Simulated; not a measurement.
# CdHg2O3: the cost of one run

Method: DFT PBE, scalar-relativistic, plane waves, PAW, unless a step names another level.

1 further run of the same task is left out (it didn't finish). Runs told in other sessions of the task aren't counted.

## (1) The starting structure

The structure is monoclinic, space group C2 (No. 5). Conventional cell: a = 6.176 Å, b = 3.587 Å, c = 9.336 Å, α = 90.00°, β = 102.02°, γ = 90.00°. Cd (site symmetry 2) is surrounded by 6 O at 2.32 to 2.45 Å. Hg (site symmetry 1) has 2 O at 2.02 to 2.03 Å in its first shell of neighbours. O (site symmetry 1) has 1 Hg at 2.02 Å and 3 Cd at 2.32 to 2.45 Å in its first shell of neighbours. O (site symmetry 2) has 2 Hg at 2.03 Å in its first shell of neighbours.

Coordinates:

```cif
data_structure
_symmetry_space_group_name_H-M 'C2'
_symmetry_Int_Tables_number 5
_cell_length_a 6.1762
_cell_length_b 3.5873
_cell_length_c 9.3357
_cell_angle_alpha 90.000
_cell_angle_beta 102.022
_cell_angle_gamma 90.000
_cell_volume 202.30
loop_
_atom_site_label
_atom_site_type_symbol
_atom_site_symmetry_multiplicity
_atom_site_Wyckoff_symbol
_atom_site_fract_x
_atom_site_fract_y
_atom_site_fract_z
_atom_site_occupancy
Cd1 Cd 2 a 0.50000 0.31875 0.00000 1
Hg1 Hg 4 c 0.85312 0.07032 0.32282 1
O1 O 4 c 0.28293 0.83400 0.87130 1
O2 O 2 b 0.50000 0.87260 0.50000 1
```

The cell was relaxed beforehand at this level, from a generated guess; it is a trial structure. At a tolerance of 0.02 Å it has space group C2 (No. 5); it has 16.86 Å³/atom, an uncorrected energy of -0.55 eV/atom over the elements and, on its mesh, gap 0.87 eV.

## (2) Seeking the band edges over the whole zone

Contents of input.yaml:

```yaml
crystal:
  lattice:
    - [3.0880853, -1.7936489, 0.0]
    - [3.0880853, 1.7936489, 0.0]
    - [-1.9444395, 0.0, 9.130964]
  atoms:
    - { symbol: Cd, position: [0.181246, 0.818754, 0.0] }
    - { symbol: Hg, position: [0.782798, 0.923446, 0.322819] }
    - { symbol: Hg, position: [0.076554, 0.217202, 0.677181] }
    - { symbol: O, position: [0.448932, 0.116931, 0.8713] }
    - { symbol: O, position: [0.883069, 0.551068, 0.1287] }
    - { symbol: O, position: [0.627401, 0.372599, 0.5] }
basis:
  ecutwfc: 420
kpoints:
  mp_grid: { grid: [10, 10, 4] }
  band_path: { path: [VBM, CBM], npoints: 2 }
hamiltonian:
  xc: pbe
scf:
  occupations: { method: gaussian, width: 0.02 }
output:
  forces: false
  stress: false
  eigenvalues: true
checkpoint:
  read: start.run
  write: ck
  compress: false
  write_wavefunctions: false
  write_every: 100000
```

Run with:

```console
$ dft run input.yaml --threads 4 --pin off --max-ram 8192MiB --backend cpu --events-out ev --progress --plain --runs-dir out
```

Q: Estimate wall time and peak memory on 4 threads of Intel Xeon Platinum 8259CL at 2.50GHz (Skylake/Cascade Lake), shared host.

About 30 s, with a peak of 0.71 GiB.
